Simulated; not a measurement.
# As3OsO: a trial structure relaxed, part 2 of 4

Where does As3OsO go from the start given, cubic perovskite type (Pm-3m, No. 221)?

DFT PBE, scalar-relativistic, plane waves, PAW.

## Step 3: Full relaxation

The input, input.yaml:

```yaml
crystal:
  lattice:
    - [4.289425332, 0.0, 0.0]
    - [0.0, 4.289425332, 0.0]
    - [0.0, 0.0, 4.289425332]
  atoms:
    - { symbol: As, position: [0.0, 0.5, 0.5] }
    - { symbol: As, position: [0.5, 0.0, 0.5] }
    - { symbol: As, position: [0.5, 0.5, 0.0] }
    - { symbol: Os, position: [0.0, 0.0, 0.0] }
    - { symbol: O, position: [0.5, 0.5, 0.5] }
basis:
  ecutwfc: 420
kpoints:
  mp_grid: { grid: [10, 10, 10] }
hamiltonian:
  xc: pbe
scf:
  occupations: { method: gaussian, width: 0.1 }
output:
  forces: true
  stress: true
  eigenvalues: true
relax:
  adjacent_minimum: "off"
  f_tol: 0.01
  max_steps: 80
  cell: { stress_tol: 0.05 }
```

On the command line:

```
dft run input.yaml --threads 1 --pin off --max-ram 2560MiB --backend cpu --events-out ev --progress --plain --runs-dir out
```

The program printed:

```text
Warning: RAYON_NUM_THREADS=1 ignored (pool sized by the plan → 1); use --threads N
Engine: dft, aarch64-unknown-linux-gnu
Pseudopotentials: kind: paw
Pseudopotential: As, paw, valence charge 15, recommended cutoff 420 eV (normal), As.paw
Pseudopotential: Os, paw, valence charge 16, recommended cutoff 420 eV (normal), Os.paw
Pseudopotential: O, paw, valence charge 6, recommended cutoff 420 eV (normal), O.paw
Functional definition: PBE
  parameter kappa = 0.804
  parameter beta = 0.06672455060314922
  exchange = pbe_x(kappa = kappa, mu = beta*pi^2/3)
  correlation = pbe_c(beta = beta)
Crystal: 5 atoms, lattice volume = 78.922 Å³
Basis set: ecut = 420 eV, 1551 PW (Γ), exchange–correlation on 60×60×60 points (8 copies of the dense FFT grid, shifted against one another)
Bands: 41, of which v1, the nominal top of the filled ones, is band 34 counted from 1 (33 counted from 0)
Symmetry: 48 space group operations
Space group: Pm-3m (ITA 221), of the structure as read, at distance tolerance 4.3e-5 Å
k-points: 56 of 1000
Non-local potential: As, projectors of the file, l = 0: 2, l = 1: 2, l = 2: 3, l = 3: 1
Non-local potential: Os, projectors of the file, l = 0: 3, l = 1: 2, l = 2: 2, l = 3: 1
Non-local potential: O, projectors of the file, l = 0: 2, l = 1: 2, l = 2: 1
PAW form: soft (Blöchl's): semilocal exchange-correlation on the pseudo side does not see the compensation charge
PAW one-centre angular grid: As, 590 points (default); XC on 64 Gauss nodes
PAW one-centre angular grid: Os, 590 points (default); XC on 64 Gauss nodes
PAW one-centre angular grid: O, 110 points (default); XC on 64 Gauss nodes
Initial density: superposition of atomic densities (neutral atoms: chi_scale 0, normalization atom), corrected by the library's trained network
Initial wavefunctions: pseudopotential atomic-orbital guess
Functional: x = pbe(κ = 0.804, μ = 0.2195149727645171), c = pbe(β = 0.06672455060314922)
SCF iter   1: F=—  HF=-26514.851658 eV  |F-HF|=—  |Δ(HF+E_count)|=         —  Δρ=8.21e-3  dr2=5.10e-2  ethr=1.77e-3  ⟨swp⟩=5.7  Hψ=7884  notcnv=0
preconditioner: auto → Kerker (q_TF=auto, 2.655 Å⁻¹)  [metal: Δε(μ)=0.009 eV  Ē_g=9.088 eV  σ=0.100 eV  W_gap=0.05  n_scr=26 (ndim 8)  ℏωp=22.5 eV  f_vac=0.000  D(μ)=2.76/eV (n_scr^D=18)]
SCF iter   2: F=—  HF=-26514.847356 eV  |F-HF|=—  |Δ(HF+E_count)|=   4.30e-3  Δρ=4.58e-3  dr2=1.95e-2  ethr=7.61e-5  ⟨swp⟩=1.0  Hψ=2744  notcnv=0
SCF iter   3: F=—  HF=-26514.843600 eV  |F-HF|=—  |Δ(HF+E_count)|=   3.76e-3  Δρ=8.20e-4  dr2=1.07e-3  ethr=2.91e-5  ⟨swp⟩=2.0  Hψ=2663  notcnv=0  defer=2
SCF iter   4: F=—  HF=-26514.843301 eV  |F-HF|=—  |Δ(HF+E_count)|=   2.99e-4  Δρ=2.47e-4  dr2=6.58e-5  ethr=1.59e-6  ⟨swp⟩=2.0  Hψ=3591  notcnv=0  defer=2
SCF iter   5: F=—  HF=-26514.843243 eV  |F-HF|=—  |Δ(HF+E_count)|=   5.87e-5  Δρ=1.56e-4  dr2=1.30e-5  ethr=9.82e-8  ⟨swp⟩=2.0  Hψ=3821  notcnv=0  defer=5
SCF iter   6: F=—  HF=-26514.843228 eV  |F-HF|=—  |Δ(HF+E_count)|=   1.51e-5  Δρ=4.35e-5  dr2=1.91e-6  ethr=1.94e-8  ⟨swp⟩=2.9  Hψ=3978  notcnv=0  defer=5
SCF iter   7: F=-26514.843227 eV  HF=-26514.843227 eV  |F-HF|=6.00e-9  |Δ(HF+E_count)|=   1.12e-7  Δρ=9.79e-6  dr2=9.65e-8  ethr=1.49e-10  ⟨swp⟩=6.9  Hψ=10010  notcnv=0
SCF 1 converged in 7 iterations: F = -26514.843227 eV  dr2 = 9.65e-8
relax step   1: F+E_penalty+E_count = -26514.84322740 eV  Δ(F+E_penalty+E_count) = +0.000e0 eV  max|allowed force component| = 1.378e-29 eV/Å  Δτ_max = 0.0000 Å  P = -3.169 GPa  Ω = 78.922 Å³  (7 SCF iters, dr2 threshold 1.00e-7 eV, accepted)
Crystal: 5 atoms, lattice volume = 76.557 Å³
Basis set: ecut = 420 eV, 1503 PW (Γ), exchange–correlation on 60×60×60 points (8 copies of the dense FFT grid, shifted against one another)
Initial density: handed on by an earlier stage of this run
Initial wavefunctions: those handed on with the density
iter 1 solved again at ethr=3.72e-5 eV; its pass at ethr=3.10e-3 eV (dr2=2.49e-2 eV) is discarded
SCF iter   1: F=—  HF=-26514.868928 eV  |F-HF|=—  |Δ(HF+E_count)|=         —  Δρ=3.04e-3  dr2=2.49e-2  ethr=3.72e-5  ⟨swp⟩=1.1  Hψ=10608  notcnv=0
preconditioner: auto → Kerker (q_TF=auto, 2.668 Å⁻¹)  [metal: Δε(μ)=0.014 eV  Ē_g=9.335 eV  σ=0.100 eV  W_gap=0.08  n_scr=26 (ndim 8)  ℏωp=22.9 eV  f_vac=0.000  D(μ)=2.65/eV (n_scr^D=18)]
SCF iter   2: F=—  HF=-26514.867055 eV  |F-HF|=—  |Δ(HF+E_count)|=   1.87e-3  Δρ=1.93e-3  dr2=1.07e-2  ethr=3.72e-5  ⟨swp⟩=1.0  Hψ=2296  notcnv=0
SCF iter   3: F=—  HF=-26514.865388 eV  |F-HF|=—  |Δ(HF+E_count)|=   1.67e-3  Δρ=4.37e-4  dr2=4.70e-4  ethr=1.59e-5  ⟨swp⟩=1.0  Hψ=2297  notcnv=0
SCF iter   4: F=—  HF=-26514.865251 eV  |F-HF|=—  |Δ(HF+E_count)|=   1.37e-4  Δρ=1.06e-4  dr2=1.32e-5  ethr=7.01e-7  ⟨swp⟩=2.9  Hψ=4287  notcnv=0
SCF iter   5: F=—  HF=-26514.865239 eV  |F-HF|=—  |Δ(HF+E_count)|=   1.22e-5  Δρ=5.69e-5  dr2=3.26e-6  ethr=1.97e-8  ⟨swp⟩=2.0  Hψ=3944  notcnv=0
SCF iter   6: F=-26514.865238 eV  HF=-26514.865238 eV  |F-HF|=3.38e-9  |Δ(HF+E_count)|=   1.58e-7  Δρ=1.55e-5  dr2=2.06e-7  ethr=7.46e-10  ⟨swp⟩=2.4  Hψ=8408  notcnv=0
SCF 2 converged in 6 iterations: F = -26514.865238 eV  dr2 = 2.06e-7
relax step   2: F+E_penalty+E_count = -26514.86523834 eV  Δ(F+E_penalty+E_count) = -2.201e-2 eV  max|allowed force component| = 2.014e-29 eV/Å  Δτ_max = 0.0000 Å  P = +0.628 GPa  Ω = 76.557 Å³  energy of the carried Pulay correction = +2.506e-3 eV  (6 SCF iters, dr2 threshold 5.00e-7 eV, accepted)
Crystal: 5 atoms, lattice volume = 76.939 Å³
iter 1 solved again at ethr=1.02e-6 eV; its pass at ethr=3.10e-3 eV (dr2=6.85e-4 eV) is discarded
SCF iter   1: F=—  HF=-26514.865665 eV  |F-HF|=—  |Δ(HF+E_count)|=         —  Δρ=4.99e-4  dr2=6.76e-4  ethr=1.02e-6  ⟨swp⟩=2.0  Hψ=8963  notcnv=0
preconditioner: auto → Kerker (q_TF=auto, 2.666 Å⁻¹)  [metal: Δε(μ)=0.017 eV  Ē_g=9.307 eV  σ=0.100 eV  W_gap=0.10  n_scr=26 (ndim 8)  ℏωp=22.8 eV  f_vac=0.000  D(μ)=2.49/eV (n_scr^D=18)]
SCF iter   2: F=—  HF=-26514.865616 eV  |F-HF|=—  |Δ(HF+E_count)|=   4.87e-5  Δρ=3.22e-4  dr2=2.95e-4  ethr=1.01e-6  ⟨swp⟩=1.0  Hψ=2296  notcnv=0
SCF iter   3: F=—  HF=-26514.865545 eV  |F-HF|=—  |Δ(HF+E_count)|=   7.07e-5  Δρ=7.32e-5  dr2=1.27e-5  ethr=4.40e-7  ⟨swp⟩=1.0  Hψ=2298  notcnv=0
SCF iter   4: F=—  HF=-26514.865542 eV  |F-HF|=—  |Δ(HF+E_count)|=   2.79e-6  Δρ=1.91e-5  dr2=4.26e-7  ethr=1.90e-8  ⟨swp⟩=2.0  Hψ=3888  notcnv=0
iter 5 did not close the SCF: its close was put off for the readings that it lacked (scf_convergence_deferred on its scf_iter line)
SCF iter   5: F=-26514.865542 eV  HF=-26514.865542 eV  |F-HF|=3.35e-8  |Δ(HF+E_count)|=   4.06e-7  Δρ=9.93e-6  dr2=8.95e-8  ethr=6.36e-10  ⟨swp⟩=2.0  Hψ=3953  notcnv=0
SCF iter   6: F=-26514.865542 eV  HF=-26514.865542 eV  |F-HF|=8.00e-11  |Δ(HF+E_count)|=   1.10e-9  Δρ=2.63e-6  dr2=5.42e-9  ethr=1.34e-10  ⟨swp⟩=2.0  Hψ=6789  notcnv=0
SCF 3 converged in 6 iterations: F = -26514.865542 eV  dr2 = 5.42e-9
relax step   3: F+E_penalty+E_count = -26514.86554207 eV  Δ(F+E_penalty+E_count) = -3.037e-4 eV  max|allowed force component| = 5.575e-30 eV/Å  Δτ_max = 0.0000 Å  P = -0.027 GPa  Ω = 76.939 Å³  energy of the carried Pulay correction = +2.097e-3 eV  (6 SCF iters, dr2 threshold 5.00e-7 eV, accepted)
Initial wavefunctions: pseudopotential atomic-orbital guess (no wavefunctions were taken with the density)
iter 1 solved again at ethr=5.57e-8 eV; its pass at ethr=3.10e-3 eV (dr2=3.73e-5 eV) is discarded
SCF iter   1: F=—  HF=-26514.863752 eV  |F-HF|=—  |Δ(HF+E_count)|=         —  Δρ=1.00e-4  dr2=1.21e-6  ethr=5.57e-8  ⟨swp⟩=3.0  Hψ=13291  notcnv=0
preconditioner: auto → Kerker (q_TF=auto, 2.666 Å⁻¹)  [metal: Δε(μ)=0.003 eV  Ē_g=9.305 eV  σ=0.100 eV  W_gap=0.02  n_scr=26 (ndim 8)  ℏωp=22.8 eV  f_vac=0.000  D(μ)=2.52/eV (n_scr^D=18)]
SCF iter   2: F=—  HF=-26514.863726 eV  |F-HF|=—  |Δ(HF+E_count)|=   2.58e-5  Δρ=5.01e-5  dr2=2.70e-7  ethr=1.80e-9  ⟨swp⟩=2.0  Hψ=3638  notcnv=0
SCF iter   3: F=—  HF=-26514.863726 eV  |F-HF|=—  |Δ(HF+E_count)|=   3.50e-7  Δρ=1.11e-5  dr2=3.13e-8  ethr=4.04e-10  ⟨swp⟩=2.0  Hψ=2921  notcnv=0
SCF iter   4: F=—  HF=-26514.863726 eV  |F-HF|=—  |Δ(HF+E_count)|=   1.27e-8  Δρ=2.63e-6  dr2=4.42e-9  ethr=4.67e-11  ⟨swp⟩=2.0  Hψ=3593  notcnv=0
SCF iter   5: F=—  HF=-26514.863726 eV  |F-HF|=—  |Δ(HF+E_count)|=  7.24e-10  Δρ=5.70e-7  dr2=4.06e-10  ethr=6.60e-12  ⟨swp⟩=2.5  Hψ=3722  notcnv=0
SCF iter   6: F=-26514.863726 eV  HF=-26514.863726 eV  |F-HF|=2.91e-11  |Δ(HF+E_count)|=  1.13e-10  Δρ=1.51e-7  dr2=3.98e-11  ethr=1.00e-12  ⟨swp⟩=2.9  Hψ=8641  notcnv=0
SCF 4 converged in 6 iterations: F = -26514.863726 eV  dr2 = 3.98e-11
relax step   4: F+E_penalty+E_count = -26514.86372644 eV  Δ(F+E_penalty+E_count) = +1.816e-3 eV  max|allowed force component| = 3.681e-30 eV/Å  Δτ_max = 0.0000 Å  P = -0.065 GPa  Ω = 76.939 Å³  stress off target by 6.54e-2 GPa  SCF on the basis re-selected at this cell (its energy is not comparable with the rows above)  (6 SCF iters)
basis re-selected at this cell: Δ(F+E_penalty+E_count) = +1.816e-3 eV, ΔP = -0.039 GPa vs the last step (what re-selecting the basis moved, of the pressure what is left beyond the Pulay correction that the steps carried, after the strain that the cell walked since its last selection, with what the two solves' SCF thresholds leave and, on support functions, any second-order correction that the steps lacked; it is no measure of the basis error at this ecutwfc). This SCF's stress stands 6.54e-2 GPa from its target on what of the cell is left free (relax.cell.stress_tol is 5.00e-2 GPa) and its largest allowed force component is 3.68e-30 eV/Å (relax.f_tol is 1.00e-2 eV/Å): not within both, so this SCF does not close the relaxation
Crystal: 5 atoms, lattice volume = 76.900 Å³
iter 1 solved again at ethr=9.84e-9 eV; its pass at ethr=3.10e-3 eV (dr2=6.59e-6 eV) is discarded
SCF iter   1: F=—  HF=-26514.863802 eV  |F-HF|=—  |Δ(HF+E_count)|=         —  Δρ=4.91e-5  dr2=6.59e-6  ethr=9.84e-9  ⟨swp⟩=2.0  Hψ=8965  notcnv=0
preconditioner: auto → Kerker (q_TF=auto, 2.666 Å⁻¹)  [metal: Δε(μ)=0.002 eV  Ē_g=9.309 eV  σ=0.100 eV  W_gap=0.01  n_scr=26 (ndim 8)  ℏωp=22.8 eV  f_vac=0.000  D(μ)=2.52/eV (n_scr^D=18)]
SCF iter   2: F=—  HF=-26514.863775 eV  |F-HF|=—  |Δ(HF+E_count)|=   2.69e-5  Δρ=3.20e-5  dr2=2.93e-6  ethr=9.83e-9  ⟨swp⟩=1.0  Hψ=2296  notcnv=0
SCF iter   3: F=—  HF=-26514.863775 eV  |F-HF|=—  |Δ(HF+E_count)|=   4.79e-7  Δρ=6.08e-6  dr2=4.40e-8  ethr=4.38e-9  ⟨swp⟩=1.4  Hψ=2352  notcnv=0
iter 4 did not close the SCF: its close was put off for the readings that it lacked (scf_convergence_deferred on its scf_iter line)
SCF iter   4: F=-26514.863775 eV  HF=-26514.863775 eV  |F-HF|=1.05e-8  |Δ(HF+E_count)|=   6.76e-9  Δρ=2.09e-6  dr2=5.62e-9  ethr=6.57e-11  ⟨swp⟩=2.0  Hψ=3954  notcnv=0
iter 5 did not close the SCF: its close was put off for the readings that it lacked (scf_convergence_deferred on its scf_iter line)
SCF iter   5: F=-26514.863775 eV  HF=-26514.863775 eV  |F-HF|=2.98e-10  |Δ(HF+E_count)|=   4.81e-9  Δρ=9.52e-7  dr2=8.29e-10  ethr=8.39e-12  ⟨swp⟩=2.0  Hψ=3954  notcnv=0
SCF iter   6: F=-26514.863775 eV  HF=-26514.863775 eV  |F-HF|=0.00e0  |Δ(HF+E_count)|=  2.91e-11  Δρ=2.68e-7  dr2=5.64e-11  ethr=1.24e-12  ⟨swp⟩=2.0  Hψ=6807  notcnv=0
SCF 5 converged in 6 iterations: F = -26514.863775 eV  dr2 = 5.64e-11
relax step   5: F+E_penalty+E_count = -26514.86377480 eV  Δ(F+E_penalty+E_count) = -4.836e-5 eV  max|allowed force component| = 7.152e-30 eV/Å  Δτ_max = 0.0000 Å  P = -0.001 GPa  Ω = 76.900 Å³  energy of the carried Pulay correction = +4.048e-5 eV  (6 SCF iters, dr2 threshold 1.07e-8 eV, accepted)
iter 1 solved again at ethr=5.83e-8 eV; its pass at ethr=3.10e-3 eV (dr2=3.90e-5 eV) is discarded
SCF iter   1: F=—  HF=-26514.863734 eV  |F-HF|=—  |Δ(HF+E_count)|=         —  Δρ=3.98e-6  dr2=1.98e-9  ethr=5.83e-8  ⟨swp⟩=3.0  Hψ=13255  notcnv=0
eigensolver tolerance schedule: the retry pair's looser diagonalisation over-reported the residual by 19698.19 of it (diagonalisation noise at 0.59 of the residual, at the tolerance the schedule requests for it); recorded, not acted on — ethr = c·dr2/N_el stays at c = 1.0e-1
SCF iter   2: F=—  HF=-26514.863709 eV  |F-HF|=—  |Δ(HF+E_count)|=   2.53e-5  Δρ=1.62e-6  dr2=3.83e-10  ethr=2.96e-12  ⟨swp⟩=3.0  Hψ=5849  notcnv=0
SCF iter   3: F=—  HF=-26514.863709 eV  |F-HF|=—  |Δ(HF+E_count)|=  3.49e-10  Δρ=5.77e-7  dr2=5.74e-11  ethr=1.00e-12  ⟨swp⟩=2.0  Hψ=2778  notcnv=0
iter 4 did not close the SCF: its close was put off for the readings that it lacked (scf_convergence_deferred on its scf_iter line)
SCF iter   4: F=-26514.863709 eV  HF=-26514.863709 eV  |F-HF|=7.28e-12  |Δ(HF+E_count)|=  6.18e-11  Δρ=1.28e-7  dr2=7.21e-12  ethr=1.00e-12  ⟨swp⟩=1.0  Hψ=2296  notcnv=0
iter 5 did not close the SCF: its close was put off for the readings that it lacked (scf_convergence_deferred on its scf_iter line)
SCF iter   5: F=-26514.863709 eV  HF=-26514.863709 eV  |F-HF|=0.00e0  |Δ(HF+E_count)|=  3.64e-12  Δρ=2.53e-8  dr2=5.19e-13  ethr=1.00e-12  ⟨swp⟩=1.0  Hψ=2296  notcnv=0
iter 6 did not close the SCF: its close was put off for the readings that it lacked (scf_convergence_deferred on its scf_iter line)
SCF iter   6: F=-26514.863709 eV  HF=-26514.863709 eV  |F-HF|=3.64e-12  |Δ(HF+E_count)|=    0.00e0  Δρ=1.64e-8  dr2=2.05e-13  ethr=1.00e-12  ⟨swp⟩=1.0  Hψ=2296  notcnv=0
iter 7 did not close the SCF: its close was put off for the readings that it lacked (scf_convergence_deferred on its scf_iter line)
SCF iter   7: F=-26514.863709 eV  HF=-26514.863709 eV  |F-HF|=1.09e-11  |Δ(HF+E_count)|=  7.28e-12  Δρ=4.42e-9  dr2=1.33e-14  ethr=1.00e-12  ⟨swp⟩=1.0  Hψ=2296  notcnv=0
SCF iter   8: F=-26514.863709 eV  HF=-26514.863709 eV  |F-HF|=1.09e-11  |Δ(HF+E_count)|=  3.64e-12  Δρ=1.29e-9  dr2=1.69e-15  ethr=1.00e-12  ⟨swp⟩=2.0  Hψ=5493  notcnv=0
SCF 6 converged in 8 iterations: F = -26514.863709 eV  dr2 = 1.69e-15
relax step   6: F+E_penalty+E_count = -26514.86370892 eV  Δ(F+E_penalty+E_count) = +6.588e-5 eV  max|allowed force component| = 2.866e-30 eV/Å  Δτ_max = 0.0000 Å  P = -0.001 GPa  Ω = 76.900 Å³  stress off target by 1.12e-3 GPa  SCF on the basis re-selected at this cell (its energy is not comparable with the rows above)  (8 SCF iters)
basis re-selected at this cell: Δ(F+E_penalty+E_count) = +6.588e-5 eV, ΔP = -0.000 GPa vs the last step (what re-selecting the basis moved, of the pressure what is left beyond the Pulay correction that the steps carried, after the strain that the cell walked since its last selection, with what the two solves' SCF thresholds leave and, on support functions, any second-order correction that the steps lacked; it is no measure of the basis error at this ecutwfc). This SCF's stress stands 1.12e-3 GPa from its target on what of the cell is left free (relax.cell.stress_tol is 5.00e-2 GPa) and its largest allowed force component is 2.87e-30 eV/Å (relax.f_tol is 1.00e-2 eV/Å): within both
SCF converged after 8 iterations
Free energy (F): -26514.863709 eV
Harris-Foulkes:  -26514.863709 eV  (|F-HF|=1.09e-11)
Internal energy: -26514.851109 eV  (E = F + TS)
E sigma→0 (E₀):  -26514.857409 eV
Entropy (-TS):   -0.012600 eV (-2.520 meV/atom)
Fermi energy:    14.914884 eV
--- Per-component energies (eV) ---
  E_band       = -724.176153
  E_kinetic    = 1046.750774
  E_local      = -5554.941874  (includes V_loc(G=0)·N_el)
  E_nonlocal   = -1966.543414
  E_hartree    = 2954.736101
  E_xc         = -577.565833
  E_vxc        = -614.930693  (∫ρ·V_xc dr)
  E_paw        = -14671.967497  (= ΣΔE_a)
  E_vpaw       = 456.014534  (= ΣTr[D̂ρ^β])
  E_aug_tail   = 0.002317  (compensation charges beyond the density's cutoff)
  E_ewald      = -7745.321683
  E_smearing   = -0.012600  (= −TS)
  E_closure    = 0.000000  (closes the sum)
  Σ components = -26514.863709   (vs F -26514.863709, Δ=0.00e0)
--- Forces (eV/Å), atoms counted from 1 ---
  atom   1  As     0.00000000     0.00000000     0.00000000
  atom   2  As     0.00000000     0.00000000     0.00000000
  atom   3  As     0.00000000     0.00000000    -0.00000000
  atom   4  Os     0.00000000    -0.00000000    -0.00000000
  atom   5  O      0.00000000    -0.00000000     0.00000000
  max |Σ_I F_I| component: 7.89e-30 eV/Å
--- Stress (GPa, compression-positive) ---
       -0.001116       0.000000       0.000000
        0.000000      -0.001116       0.000000
        0.000000       0.000000      -0.001116
  P = ⅓ Tr σ = -0.0011 GPa (-0.011 kbar)
--- Band table (eV; the first three rows and the last of 56) ---
  k-point 0: bands = ["-70.4753", "-29.8980", "-29.8980", "-29.8980", "-21.8469", "-21.7920", "-21.7920", "-21.7686", "-21.7686", "-21.7686", "-21.7179", "-21.7179", "-21.7179", "-21.5638", "-21.5638", "-21.5508", "-21.5508", "-21.5508", "-21.5371", "-6.9103", "2.7550", "5.4571", "5.4571", "5.8630", "5.8630", "5.8630", "13.3901", "13.3901", "13.3901", "13.5973", "13.5973", "13.5973", "13.9145", "13.9145", "15.2171", "15.2171", "15.2171", "16.2430", "21.4117", "21.4117", "21.4117"]
  k-point 1: bands = ["-70.4753", "-29.8982", "-29.8979", "-29.8979", "-21.8455", "-21.7929", "-21.7919", "-21.7685", "-21.7673", "-21.7673", "-21.7191", "-21.7191", "-21.7179", "-21.5637", "-21.5632", "-21.5508", "-21.5508", "-21.5508", "-21.5377", "-6.8982", "2.6963", "4.7056", "5.4900", "5.8833", "5.8833", "6.8589", "13.0231", "13.1344", "13.1344", "13.3851", "13.5949", "13.5949", "13.6090", "13.9759", "15.4703", "15.4703", "15.7403", "16.7158", "20.9141", "21.1173", "21.1173"]
  k-point 2: bands = ["-70.4753", "-29.8989", "-29.8979", "-29.8979", "-21.8418", "-21.7956", "-21.7919", "-21.7685", "-21.7638", "-21.7638", "-21.7228", "-21.7228", "-21.7179", "-21.5636", "-21.5615", "-21.5509", "-21.5507", "-21.5507", "-21.5392", "-6.8660", "2.4801", "4.1421", "5.5800", "5.9375", "5.9375", "8.1671", "12.3552", "12.5743", "12.7571", "12.7571", "13.3912", "13.3912", "13.6402", "14.1416", "16.0709", "16.0709", "16.5192", "17.6792", "19.7450", "20.8242", "20.8242"]
  k-point 55: bands = ["-70.4752", "-29.9001", "-29.9001", "-29.9001", "-21.8090", "-21.8090", "-21.8090", "-21.7469", "-21.7469", "-21.7469", "-21.7392", "-21.7392", "-21.7392", "-21.5619", "-21.5525", "-21.5525", "-21.5525", "-21.5458", "-21.5458", "-6.5683", "2.4419", "2.4419", "2.4419", "9.3912", "9.3912", "9.3912", "11.2066", "11.2066", "11.2066", "13.2570", "13.4279", "14.3703", "14.3703", "15.0277", "15.0277", "15.0277", "17.5439", "17.5439", "18.6962", "18.6962", "18.6962"]
--- Relaxed structure (4 steps of the walk, 4 accepted, 2 SCFs on fresh bases) ---
  F+E_penalty+E_count = -26514.86370892 eV   max|allowed force component| = 2.866e-30 eV/Å   (the final SCF, on the basis selected at the relaxed cell)
  cell:  # Å, volume = 76.9003 Å³
    - [4.252484792745157, -2.8888949165808538e-34, -5.777789833161707e-34]
    - [-2.8888949165808538e-34, 4.252484792745157, 6.419766481290786e-35]
    - [-4.49383653690355e-34, 6.419766481290786e-35, 4.252484792745157]
  atoms:
    - { symbol: As, position: [-1.6135752931830496e-36, 0.5, 0.5] }
    - { symbol: As, position: [0.5, -6.430916023599175e-38, 0.5] }
    - { symbol: As, position: [0.5, 0.5, -6.080138785880472e-37] }
    - { symbol: Os, position: [-1.613575293133722e-36, -6.430916020450784e-38, 3.2739208847094034e-37] }
    - { symbol: O, position: [0.5, 0.5, 0.5] }
```

Wall time 58 s (1 thread of Arm Neoverse V2, shared host); peak memory 0.42 GiB.

The steps of the relaxation:

| step | E - E(step 1) (eV/cell) | largest force component (eV/Å) | pressure (GPa) | volume (Å³) |
| --- | --- | --- | --- | --- |
| 1 | 0.0000 | 0.0000 | -3.17 | 78.92 |
| 2 | -0.0220 | 0.0000 | 0.63 | 76.56 |
| 3 | -0.0223 | 0.0000 | -0.03 | 76.94 |
| 4 | -0.0205 | 0.0000 | -0.07 | 76.94 |
| 5 | -0.0205 | 0.0000 | 0.00 | 76.90 |
| 6 | -0.0205 | 0.0000 | 0.00 | 76.90 |

Step 1 is the start. Steps 4, 6 each repeat the geometry before them on a plane-wave basis chosen anew, so the energy can jump there without any move.

|  | before | after | change |
| --- | --- | --- | --- |
| a (Å) | 4.289 | 4.252 | -0.9 % |
| b (Å) | 4.289 | 4.252 | -0.9 % |
| c (Å) | 4.289 | 4.252 | -0.9 % |
| volume (Å³/atom) | 15.78 | 15.38 | -2.6 % |
| shortest distance (Å) | 2.145 | 2.126 | -0.9 % |
| space group (0.01 Å) | Pm-3m | Pm-3m | same |

Forces and stress were held to the start's 48 operations: a distortion of lower symmetry was not tested.

(Continued in part 3 of 4.)
